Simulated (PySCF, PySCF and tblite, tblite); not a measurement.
# Ge5H10S5: conformers and averaged spectra, part 3 of 4

PySCF and tblite. Atoms count from 0. Earlier steps stand in the parts before.

### Step 6. Shieldings, conformer 1: mPW1PW91/6-31G*

The job: settings as JSON, then the geometry in Å.

```
{"job": {"xc": "mPW1PW91", "basis": "6-31G*", "kind": "nmr", "pop": true}, "charge": 0, "multiplicity": 1}
S     -0.750416     1.570053     1.573335
Ge     0.969596     2.567575     0.592220
S      1.790335     1.460781    -1.150602
Ge     2.922385    -0.142025    -0.111972
S      1.722385    -1.631317     1.015766
Ge     0.667599    -2.646351    -0.655734
S     -1.017527    -1.482934    -1.505905
Ge    -2.443379    -1.568777     0.212284
S     -3.796550     0.185619     0.145390
Ge    -2.288439     1.800534    -0.031100
H      2.010132     2.730158     1.685595
H      0.580910     3.918624     0.021125
H      3.712539    -0.810647    -1.223413
H      3.855772     0.442722     0.933805
H      0.194195    -3.955495    -0.051755
H      1.600832    -2.904797    -1.824889
H     -3.344289    -2.782932     0.078546
H     -1.696445    -1.655576     1.534969
H     -3.054419     3.095895     0.166919
H     -1.640365     1.819569    -1.407620
```

Log:

```text
coarse grid: 93384 points
cycle   1  E = -12381.4988937081  dE = -1.878e+00  |g| = 9.540e-01  |ddm| = 4.807e+00
cycle   2  E = -12381.4015537547  dE =  9.734e-02  |g| = 1.218e+00  |ddm| = 2.223e+00
cycle   3  E = -12381.6570334687  dE = -2.555e-01  |g| = 3.012e-02  |ddm| = 1.290e+00
cycle   4  E = -12381.6571027210  dE = -6.925e-05  |g| = 2.856e-02  |ddm| = 9.783e-02
cycle   5  E = -12381.6573949888  dE = -2.923e-04  |g| = 3.137e-03  |ddm| = 4.796e-02
cycle   6  E = -12381.6573975339  dE = -2.545e-06  |g| = 1.239e-03  |ddm| = 6.468e-03
final grid: 177640 points
cycle   7  E = -12381.6572575327  dE =  1.294e-07  |g| = 1.541e-03  |ddm| = 5.268e-03
cycle   8  E = -12381.6572570009  dE =  5.318e-07  |g| = 2.019e-03  |ddm| = 5.508e-03
cycle   9  E = -12381.6572582923  dE = -1.291e-06  |g| = 1.390e-04  |ddm| = 3.108e-03
cycle  10  E = -12381.6572582954  dE = -3.136e-09  |g| = 1.693e-05  |ddm| = 1.495e-04
cycle  11  E = -12381.6572582955  dE = -7.276e-11  |g| = 6.092e-06  |ddm| = 2.955e-05
converged SCF energy = -12381.6572582955

GIAO shielding tensors (ppm)
atom      isotropic    diamagn.    paramagn.     s11        s22        s33       span
  0 S      747.926    1061.644    -313.718    649.435    758.474    835.870    186.435
  1 Ge    1517.110    2763.687   -1246.578   1332.379   1587.660   1631.290    298.911
  2 S      711.113    1061.009    -349.896    610.224    711.388    811.726    201.503
  3 Ge    1505.108    2763.284   -1258.177   1338.689   1563.734   1612.900    274.210
  4 S      711.026    1061.008    -349.982    610.111    711.316    811.651    201.539
  5 Ge    1517.074    2763.687   -1246.613   1332.277   1587.684   1631.260    298.983
  6 S      747.943    1061.645    -313.702    649.468    758.436    835.923    186.455
  7 Ge    1525.320    2763.529   -1238.209   1381.494   1551.387   1643.079    261.586
  8 S      744.737    1058.037    -313.300    701.978    752.137    780.096     78.118
  9 Ge    1525.308    2763.524   -1238.217   1381.491   1551.354   1643.078    261.588
 10 H       26.496      30.179      -3.683     19.191     21.704     38.591     19.400
 11 H       26.519      29.243      -2.724     18.549     21.738     39.269     20.720
 12 H       26.339      29.582      -3.243     18.867     21.356     38.795     19.928
 13 H       26.338      29.582      -3.244     18.867     21.356     38.792     19.925
 14 H       26.517      29.243      -2.726     18.549     21.737     39.267     20.718
 15 H       26.495      30.179      -3.684     19.191     21.703     38.590     19.399
 16 H       26.530      28.025      -1.495     17.784     21.541     40.264     22.480
 17 H       26.199      33.189      -6.990     20.925     22.892     34.779     13.854
 18 H       26.529      28.021      -1.492     17.784     21.541     40.262     22.478
 19 H       26.198      33.184      -6.986     20.924     22.890     34.778     13.854
```

Run time: 2.5 min. Hardware: 1 thread of Intel Xeon 6975P-C, shared host; peak memory 2 GiB.

In short: HOMO -7.22 eV, LUMO -0.76 eV; dipole 1.76 D.

### Step 7. Single-point energy, conformer 1: B3LYP/def2-SVP

Changed since step 6:

```diff
@@ -1,2 +1,2 @@
-{"job": {"xc": "mPW1PW91", "basis": "6-31G*", "kind": "nmr", "pop": true}, "charge": 0, "multiplicity": 1}
+{"job": {"xc": "B3LYP", "basis": "def2-SVP", "kind": "sp"}, "charge": 0, "multiplicity": 1}
 S     -0.750416     1.570053     1.573335
```

Log:

```text
coarse grid: 93384 points
cycle   1  E = -12380.4114439534  dE = -1.972e+00  |g| = 1.071e+00  |ddm| = 4.892e+00
cycle   2  E = -12380.2443773087  dE =  1.671e-01  |g| = 1.416e+00  |ddm| = 2.460e+00
cycle   3  E = -12380.5957523025  dE = -3.514e-01  |g| = 6.315e-02  |ddm| = 1.545e+00
cycle   4  E = -12380.5968186209  dE = -1.066e-03  |g| = 3.433e-02  |ddm| = 1.457e-01
cycle   5  E = -12380.5971999399  dE = -3.813e-04  |g| = 7.486e-03  |ddm| = 5.901e-02
cycle   6  E = -12380.5972180643  dE = -1.812e-05  |g| = 1.584e-03  |ddm| = 1.381e-02
cycle   7  E = -12380.5972187849  dE = -7.206e-07  |g| = 4.379e-04  |ddm| = 2.719e-03
final grid: 177640 points
cycle   8  E = -12380.5971249654  dE = -2.001e-07  |g| = 5.757e-04  |ddm| = 4.385e-03
cycle   9  E = -12380.5971248817  dE =  8.372e-08  |g| = 8.055e-04  |ddm| = 1.893e-03
cycle  10  E = -12380.5971250568  dE = -1.752e-07  |g| = 5.216e-05  |ddm| = 1.114e-03
cycle  11  E = -12380.5971250576  dE = -7.603e-10  |g| = 1.512e-05  |ddm| = 1.002e-04
converged SCF energy = -12380.5971250576
```

Wall time 67 s (1 thread of Intel Xeon 6975P-C, shared host); peak memory 1.8 GiB.

This run: HOMO -6.92 eV, LUMO -0.80 eV; dipole 1.49 D.

### Step 8. Shieldings, conformer 2: mPW1PW91/6-31G*

The job: settings as JSON, then the geometry in Å.

```
{"job": {"xc": "mPW1PW91", "basis": "6-31G*", "kind": "nmr", "pop": false}, "charge": 0, "multiplicity": 1}
S     -0.352633     1.744943     1.401965
Ge    -1.393185     1.941007    -0.563201
S     -3.403274     1.029051    -0.489086
Ge    -3.071646    -0.961037     0.460577
S     -2.351043    -2.545839    -0.932542
Ge    -0.175214    -2.196368    -1.078379
S      0.729050    -1.926094     0.944642
Ge     2.698697    -1.059377     0.404975
S      2.594377     0.854384    -0.721368
Ge     1.734963     2.212864     0.814072
H     -0.539925     1.341791    -1.681497
H     -1.623941     3.404587    -0.891093
H     -2.198148    -0.856873     1.693761
H     -4.464005    -1.416266     0.827414
H      0.147564    -0.998489    -1.971965
H      0.390800    -3.436657    -1.744906
H      3.407274    -0.881955     1.734298
H      3.493253    -1.971069    -0.509807
H      1.857288     3.587421     0.185675
H      2.514600     2.144653     2.113429
```

Log:

```text
coarse grid: 93384 points
cycle   1  E = -12381.4948597932  dE = -1.887e+00  |g| = 9.562e-01  |ddm| = 4.804e+00
cycle   2  E = -12381.3918571426  dE =  1.030e-01  |g| = 1.229e+00  |ddm| = 2.221e+00
cycle   3  E = -12381.6527414592  dE = -2.609e-01  |g| = 4.603e-02  |ddm| = 1.314e+00
cycle   4  E = -12381.6532029956  dE = -4.615e-04  |g| = 3.215e-02  |ddm| = 1.328e-01
cycle   5  E = -12381.6535600470  dE = -3.571e-04  |g| = 5.821e-03  |ddm| = 5.490e-02
cycle   6  E = -12381.6535687426  dE = -8.696e-06  |g| = 1.759e-03  |ddm| = 9.872e-03
final grid: 177640 points
cycle   7  E = -12381.6535344192  dE =  8.725e-07  |g| = 2.497e-03  |ddm| = 6.818e-03
cycle   8  E = -12381.6535317498  dE =  2.669e-06  |g| = 3.793e-03  |ddm| = 9.121e-03
cycle   9  E = -12381.6535363521  dE = -4.602e-06  |g| = 2.003e-04  |ddm| = 5.637e-03
cycle  10  E = -12381.6535363642  dE = -1.201e-08  |g| = 3.158e-05  |ddm| = 3.258e-04
cycle  11  E = -12381.6535363644  dE = -2.110e-10  |g| = 5.982e-06  |ddm| = 4.086e-05
converged SCF energy = -12381.6535363644

GIAO shielding tensors (ppm)
atom      isotropic    diamagn.    paramagn.     s11        s22        s33       span
  0 S      740.306    1061.788    -321.483    644.317    765.142    811.458    167.141
  1 Ge    1522.582    2764.788   -1242.207   1389.923   1542.816   1635.005    245.082
  2 S      705.015    1057.925    -352.909    634.359    704.006    776.681    142.321
  3 Ge    1538.965    2762.181   -1223.216   1334.604   1623.897   1658.392    323.788
  4 S      704.935    1057.926    -352.992    634.408    704.067    776.330    141.922
  5 Ge    1522.560    2764.797   -1242.237   1389.753   1542.904   1635.023    245.270
  6 S      740.315    1061.788    -321.473    644.403    765.186    811.357    166.955
  7 Ge    1523.956    2763.415   -1239.458   1351.083   1584.137   1636.649    285.566
  8 S      743.833    1060.681    -316.847    637.551    775.410    818.539    180.988
  9 Ge    1523.943    2763.414   -1239.471   1351.029   1584.161   1636.639    285.610
 10 H       26.102      34.908      -8.806     20.554     22.929     34.823     14.268
 11 H       26.525      29.009      -2.484     17.923     21.785     39.866     21.943
 12 H       25.841      32.561      -6.721     20.829     22.343     34.349     13.520
 13 H       26.666      27.456      -0.790     17.831     21.612     40.554     22.723
 14 H       26.102      34.919      -8.817     20.559     22.928     34.820     14.260
 15 H       26.525      29.013      -2.488     17.923     21.788     39.864     21.941
 16 H       26.460      29.822      -3.362     19.348     21.301     38.733     19.385
 17 H       26.512      29.083      -2.571     18.637     21.435     39.463     20.826
 18 H       26.512      29.081      -2.570     18.635     21.435     39.464     20.830
 19 H       26.460      29.824      -3.364     19.351     21.301     38.729     19.378
```

Run time: 2.6 min. Hardware: 1 thread of Intel Xeon 6975P-C, shared host; peak memory 2.1 GiB.

This run: HOMO -7.12 eV, LUMO -0.98 eV; dipole 2.44 D.

### Step 9. Single-point energy, conformer 2: B3LYP/def2-SVP

Changed since step 8:

```diff
@@ -1,2 +1,2 @@
-{"job": {"xc": "mPW1PW91", "basis": "6-31G*", "kind": "nmr", "pop": false}, "charge": 0, "multiplicity": 1}
+{"job": {"xc": "B3LYP", "basis": "def2-SVP", "kind": "sp"}, "charge": 0, "multiplicity": 1}
 S     -0.352633     1.744943     1.401965
```

Log:

```text
coarse grid: 93384 points
cycle   1  E = -12380.4072890213  dE = -1.982e+00  |g| = 1.074e+00  |ddm| = 4.894e+00
cycle   2  E = -12380.2305266346  dE =  1.768e-01  |g| = 1.430e+00  |ddm| = 2.446e+00
cycle   3  E = -12380.5913439266  dE = -3.608e-01  |g| = 8.237e-02  |ddm| = 1.561e+00
cycle   4  E = -12380.5934036789  dE = -2.060e-03  |g| = 3.635e-02  |ddm| = 1.797e-01
cycle   5  E = -12380.5938203738  dE = -4.167e-04  |g| = 9.786e-03  |ddm| = 6.165e-02
cycle   6  E = -12380.5938474059  dE = -2.703e-05  |g| = 2.198e-03  |ddm| = 1.569e-02
cycle   7  E = -12380.5938486794  dE = -1.273e-06  |g| = 7.533e-04  |ddm| = 3.949e-03
final grid: 177640 points
cycle   8  E = -12380.5938043253  dE =  1.001e-07  |g| = 1.184e-03  |ddm| = 4.678e-03
cycle   9  E = -12380.5938034548  dE =  8.705e-07  |g| = 1.953e-03  |ddm| = 4.966e-03
cycle  10  E = -12380.5938048142  dE = -1.359e-06  |g| = 1.503e-04  |ddm| = 3.155e-03
cycle  11  E = -12380.5938048203  dE = -6.119e-09  |g| = 1.535e-05  |ddm| = 2.218e-04
cycle  12  E = -12380.5938048203  dE = -4.366e-11  |g| = 6.126e-06  |ddm| = 2.486e-05
converged SCF energy = -12380.5938048203
```

Wall time 69 s (1 thread of Intel Xeon 6975P-C, shared host); peak memory 1.8 GiB.

Key values: HOMO -6.81 eV, LUMO -1.02 eV; dipole 2.05 D.

### Step 10. Shieldings, conformer 3: mPW1PW91/6-31G*

The job: settings as JSON, then the geometry in Å.

```
{"job": {"xc": "mPW1PW91", "basis": "6-31G*", "kind": "nmr", "pop": false}, "charge": 0, "multiplicity": 1}
S      1.363141    -1.339532    -1.386276
Ge     0.508855    -2.725693     0.123538
S     -0.865615    -1.781533     1.592628
Ge    -2.711134    -1.587037     0.371787
S     -2.567164    -0.273182    -1.412527
Ge    -1.883296     1.630898    -0.492223
S     -0.165975     2.424480    -1.658748
Ge     1.276904     2.894840    -0.037783
S      1.801702     1.216308     1.319186
Ge     2.766612    -0.187300    -0.107909
H      1.605876    -3.339721     0.976319
H     -0.201170    -3.794307    -0.688044
H     -3.141513    -2.929313    -0.192367
H     -3.739636    -1.086923     1.371108
H     -1.531483     1.453988     0.981721
H     -3.019225     2.632232    -0.589941
H      2.500777     3.410565    -0.773664
H      0.750108     3.958589     0.909606
H      3.581865    -1.116295     0.775088
H      3.665223     0.549616    -1.084533
```

Log:

```text
coarse grid: 93384 points
cycle   1  E = -12381.4946129344  dE = -1.884e+00  |g| = 9.574e-01  |ddm| = 4.808e+00
cycle   2  E = -12381.3877322338  dE =  1.069e-01  |g| = 1.233e+00  |ddm| = 2.237e+00
cycle   3  E = -12381.6546473053  dE = -2.669e-01  |g| = 4.538e-02  |ddm| = 1.319e+00
cycle   4  E = -12381.6548322844  dE = -1.850e-04  |g| = 4.057e-02  |ddm| = 1.423e-01
cycle   5  E = -12381.6554336093  dE = -6.013e-04  |g| = 6.072e-03  |ddm| = 7.191e-02
cycle   6  E = -12381.6554453477  dE = -1.174e-05  |g| = 1.711e-03  |ddm| = 1.134e-02
cycle   7  E = -12381.6554462487  dE = -9.010e-07  |g| = 6.346e-04  |ddm| = 3.104e-03
final grid: 177640 points
cycle   8  E = -12381.6554582437  dE = -3.396e-08  |g| = 8.249e-04  |ddm| = 3.323e-03
cycle   9  E = -12381.6554580742  dE =  1.695e-07  |g| = 1.153e-03  |ddm| = 2.386e-03
cycle  10  E = -12381.6554583840  dE = -3.098e-07  |g| = 9.616e-05  |ddm| = 1.526e-03
cycle  11  E = -12381.6554583870  dE = -2.958e-09  |g| = 1.365e-05  |ddm| = 1.564e-04
cycle  12  E = -12381.6554583870  dE = -3.638e-11  |g| = 4.489e-06  |ddm| = 2.639e-05
converged SCF energy = -12381.6554583870

GIAO shielding tensors (ppm)
atom      isotropic    diamagn.    paramagn.     s11        s22        s33       span
  0 S      683.621    1061.276    -377.655    610.603    664.093    776.166    165.563
  1 Ge    1506.638    2763.934   -1257.296   1332.735   1571.093   1616.087    283.352
  2 S      710.781    1061.180    -350.399    607.384    715.106    809.852    202.468
  3 Ge    1514.697    2762.243   -1247.547   1343.227   1578.766   1622.096    278.869
  4 S      733.948    1059.796    -325.848    670.506    712.512    818.826    148.320
  5 Ge    1522.750    2763.294   -1240.544   1350.209   1574.767   1643.274    293.065
  6 S      733.923    1059.798    -325.875    670.470    712.465    818.835    148.365
  7 Ge    1514.666    2762.243   -1247.577   1343.238   1578.670   1622.089    278.851
  8 S      710.901    1061.177    -350.276    607.314    715.272    810.116    202.802
  9 Ge    1506.642    2763.928   -1257.286   1332.375   1571.261   1616.289    283.914
 10 H       26.365      30.084      -3.719     18.915     21.565     38.617     19.702
 11 H       26.321      30.010      -3.689     19.045     21.483     38.436     19.391
 12 H       26.414      28.757      -2.342     18.829     21.206     39.207     20.379
 13 H       26.419      28.974      -2.555     18.945     21.085     39.228     20.283
 14 H       26.290      34.688      -8.398     21.621     24.093     33.156     11.535
 15 H       26.363      28.275      -1.912     17.108     22.002     39.979     22.871
 16 H       26.414      28.759      -2.345     18.834     21.206     39.202     20.368
 17 H       26.418      28.968      -2.550     18.942     21.082     39.230     20.288
 18 H       26.368      30.091      -3.723     18.917     21.568     38.618     19.701
 19 H       26.322      30.009      -3.687     19.042     21.482     38.442     19.400
```

Wall time 2.4 min (1 thread of Intel Xeon 6975P-C, shared host); peak memory 2.1 GiB.

This run: HOMO -7.15 eV, LUMO -0.87 eV; dipole 1.31 D.

### Step 11. Single-point energy, conformer 3: B3LYP/def2-SVP

Changed since step 10:

```diff
@@ -1,2 +1,2 @@
-{"job": {"xc": "mPW1PW91", "basis": "6-31G*", "kind": "nmr", "pop": false}, "charge": 0, "multiplicity": 1}
+{"job": {"xc": "B3LYP", "basis": "def2-SVP", "kind": "sp"}, "charge": 0, "multiplicity": 1}
 S      1.363141    -1.339532    -1.386276
```

Log:

```text
coarse grid: 93384 points
cycle   1  E = -12380.4084114598  dE = -1.978e+00  |g| = 1.073e+00  |ddm| = 4.885e+00
cycle   2  E = -12380.2287690428  dE =  1.796e-01  |g| = 1.431e+00  |ddm| = 2.480e+00
cycle   3  E = -12380.5941471610  dE = -3.654e-01  |g| = 7.924e-02  |ddm| = 1.578e+00
cycle   4  E = -12380.5957410868  dE = -1.594e-03  |g| = 4.494e-02  |ddm| = 1.822e-01
cycle   5  E = -12380.5963936440  dE = -6.526e-04  |g| = 1.363e-02  |ddm| = 8.345e-02
cycle   6  E = -12380.5964574647  dE = -6.382e-05  |g| = 2.078e-03  |ddm| = 2.315e-02
cycle   7  E = -12380.5964585915  dE = -1.127e-06  |g| = 9.599e-04  |ddm| = 3.858e-03
final grid: 177640 points
cycle   8  E = -12380.5963581547  dE =  1.475e-07  |g| = 1.434e-03  |ddm| = 4.357e-03
cycle   9  E = -12380.5963573654  dE =  7.892e-07  |g| = 2.243e-03  |ddm| = 4.542e-03
cycle  10  E = -12380.5963586636  dE = -1.298e-06  |g| = 1.581e-04  |ddm| = 2.887e-03
cycle  11  E = -12380.5963586719  dE = -8.287e-09  |g| = 2.325e-05  |ddm| = 2.654e-04
cycle  12  E = -12380.5963586721  dE = -1.673e-10  |g| = 4.941e-06  |ddm| = 3.504e-05
converged SCF energy = -12380.5963586721
```

Wall time 74 s (1 thread of Intel Xeon 6975P-C, shared host); peak memory 1.8 GiB.

Key values: HOMO -6.85 eV, LUMO -0.88 eV; dipole 1.10 D.

### Step 12. Shieldings, conformer 4: mPW1PW91/6-31G*

The job: settings as JSON, then the geometry in Å.

```
{"job": {"xc": "mPW1PW91", "basis": "6-31G*", "kind": "nmr", "pop": false}, "charge": 0, "multiplicity": 1}
S      0.647098     1.762772     1.314442
Ge     2.718116     1.019440     0.969787
S      3.119664    -0.048586    -0.940072
Ge     1.674871    -1.738251    -0.961392
S      0.682999    -1.974789     1.020842
Ge    -1.437825    -2.339933     0.456269
S     -2.300027    -0.936360    -1.030162
Ge    -2.913499     0.804444     0.230829
S     -2.226716     2.725750    -0.637216
Ge    -0.038648     2.386951    -0.710346
H      3.005798     0.160486     2.183685
H      3.690967     2.181948     0.905179
H      0.661342    -1.500881    -2.073969
H      2.462969    -2.993778    -1.284269
H     -2.172014    -2.307496     1.782838
H     -1.574117    -3.703011    -0.195627
H     -4.425914     0.891808     0.198293
H     -2.448019     0.606402     1.665841
H      0.570000     3.701975    -1.155547
H      0.297808     1.311788    -1.742441
```

Log:

```text
coarse grid: 93384 points
cycle   1  E = -12381.4946601763  dE = -1.897e+00  |g| = 9.539e-01  |ddm| = 4.806e+00
cycle   2  E = -12381.4010275636  dE =  9.363e-02  |g| = 1.215e+00  |ddm| = 2.195e+00
cycle   3  E = -12381.6510507626  dE = -2.500e-01  |g| = 4.027e-02  |ddm| = 1.276e+00
cycle   4  E = -12381.6513081686  dE = -2.574e-04  |g| = 3.184e-02  |ddm| = 1.166e-01
cycle   5  E = -12381.6516599449  dE = -3.518e-04  |g| = 4.292e-03  |ddm| = 5.288e-02
cycle   6  E = -12381.6516652075  dE = -5.263e-06  |g| = 1.306e-03  |ddm| = 8.395e-03
final grid: 177640 points
cycle   7  E = -12381.6516001988  dE =  1.843e-07  |g| = 1.606e-03  |ddm| = 5.414e-03
cycle   8  E = -12381.6515995933  dE =  6.055e-07  |g| = 2.097e-03  |ddm| = 5.842e-03
cycle   9  E = -12381.6516010701  dE = -1.477e-06  |g| = 1.527e-04  |ddm| = 3.316e-03
cycle  10  E = -12381.6516010748  dE = -4.722e-09  |g| = 2.055e-05  |ddm| = 1.985e-04
cycle  11  E = -12381.6516010750  dE = -1.128e-10  |g| = 5.661e-06  |ddm| = 3.201e-05
converged SCF energy = -12381.6516010750

GIAO shielding tensors (ppm)
atom      isotropic    diamagn.    paramagn.     s11        s22        s33       span
  0 S      741.024    1062.038    -321.014    656.917    718.864    847.292    190.375
  1 Ge    1541.526    2761.953   -1220.427   1384.548   1587.522   1652.509    267.961
  2 S      762.212    1059.050    -296.838    647.723    796.454    842.457    194.733
  3 Ge    1540.219    2763.353   -1223.134   1425.617   1552.979   1642.061    216.444
  4 S      742.020    1061.749    -319.728    653.052    767.262    805.747    152.696
  5 Ge    1522.359    2762.658   -1240.299   1350.446   1591.140   1625.491    275.045
  6 S      752.864    1060.744    -307.879    666.210    751.667    840.715    174.505
  7 Ge    1510.281    2762.892   -1252.611   1335.940   1559.021   1635.881    299.941
  8 S      737.858    1058.355    -320.497    703.243    721.894    788.438     85.196
  9 Ge    1531.381    2764.922   -1233.541   1413.112   1547.246   1633.784    220.672
 10 H       26.386      30.193      -3.807     19.960     21.174     38.024     18.064
 11 H       26.526      27.968      -1.442     18.233     21.255     40.091     21.858
 12 H       26.218      33.029      -6.810     19.741     23.486     35.428     15.688
 13 H       26.475      28.355      -1.880     17.820     21.251     40.353     22.533
 14 H       26.616      30.164      -3.548     19.565     21.735     38.546     18.981
 15 H       26.556      28.686      -2.131     18.116     21.585     39.966     21.850
 16 H       26.402      27.561      -1.159     17.522     21.423     40.262     22.741
 17 H       26.252      32.871      -6.619     21.668     22.179     34.908     13.240
 18 H       26.510      28.954      -2.444     17.840     21.660     40.030     22.190
 19 H       26.183      35.072      -8.889     20.620     23.177     34.751     14.131
```

It took 2.4 min on 1 thread of Intel Xeon 6975P-C, shared host; peak memory 2.1 GiB.

Key values: HOMO -7.07 eV, LUMO -1.07 eV; dipole 1.47 D.

### Step 13. Single-point energy, conformer 4: B3LYP/def2-SVP

Changed since step 12:

```diff
@@ -1,2 +1,2 @@
-{"job": {"xc": "mPW1PW91", "basis": "6-31G*", "kind": "nmr", "pop": false}, "charge": 0, "multiplicity": 1}
+{"job": {"xc": "B3LYP", "basis": "def2-SVP", "kind": "sp"}, "charge": 0, "multiplicity": 1}
 S      0.647098     1.762772     1.314442
```

Log:

```text
coarse grid: 93384 points
cycle   1  E = -12380.4079206948  dE = -1.992e+00  |g| = 1.072e+00  |ddm| = 4.891e+00
cycle   2  E = -12380.2443018601  dE =  1.636e-01  |g| = 1.414e+00  |ddm| = 2.418e+00
cycle   3  E = -12380.5905965344  dE = -3.463e-01  |g| = 7.459e-02  |ddm| = 1.522e+00
cycle   4  E = -12380.5921393440  dE = -1.543e-03  |g| = 3.669e-02  |ddm| = 1.631e-01
cycle   5  E = -12380.5925647041  dE = -4.254e-04  |g| = 8.311e-03  |ddm| = 6.095e-02
cycle   6  E = -12380.5925863391  dE = -2.163e-05  |g| = 1.581e-03  |ddm| = 1.496e-02
cycle   7  E = -12380.5925870811  dE = -7.420e-07  |g| = 4.683e-04  |ddm| = 2.897e-03
final grid: 177640 points
cycle   8  E = -12380.5925299654  dE = -7.804e-08  |g| = 6.294e-04  |ddm| = 3.243e-03
cycle   9  E = -12380.5925298298  dE =  1.356e-07  |g| = 9.038e-04  |ddm| = 2.397e-03
cycle  10  E = -12380.5925300937  dE = -2.639e-07  |g| = 6.622e-05  |ddm| = 1.424e-03
cycle  11  E = -12380.5925300948  dE = -1.150e-09  |g| = 1.086e-05  |ddm| = 9.997e-05
cycle  12  E = -12380.5925300949  dE = -2.183e-11  |g| = 4.273e-06  |ddm| = 2.046e-05
converged SCF energy = -12380.5925300949
```

It took 72 s on 1 thread of Intel Xeon 6975P-C, shared host; peak memory 1.8 GiB.

In short: HOMO -6.76 eV, LUMO -1.09 eV; dipole 1.23 D.

[end of part 3 of 4]
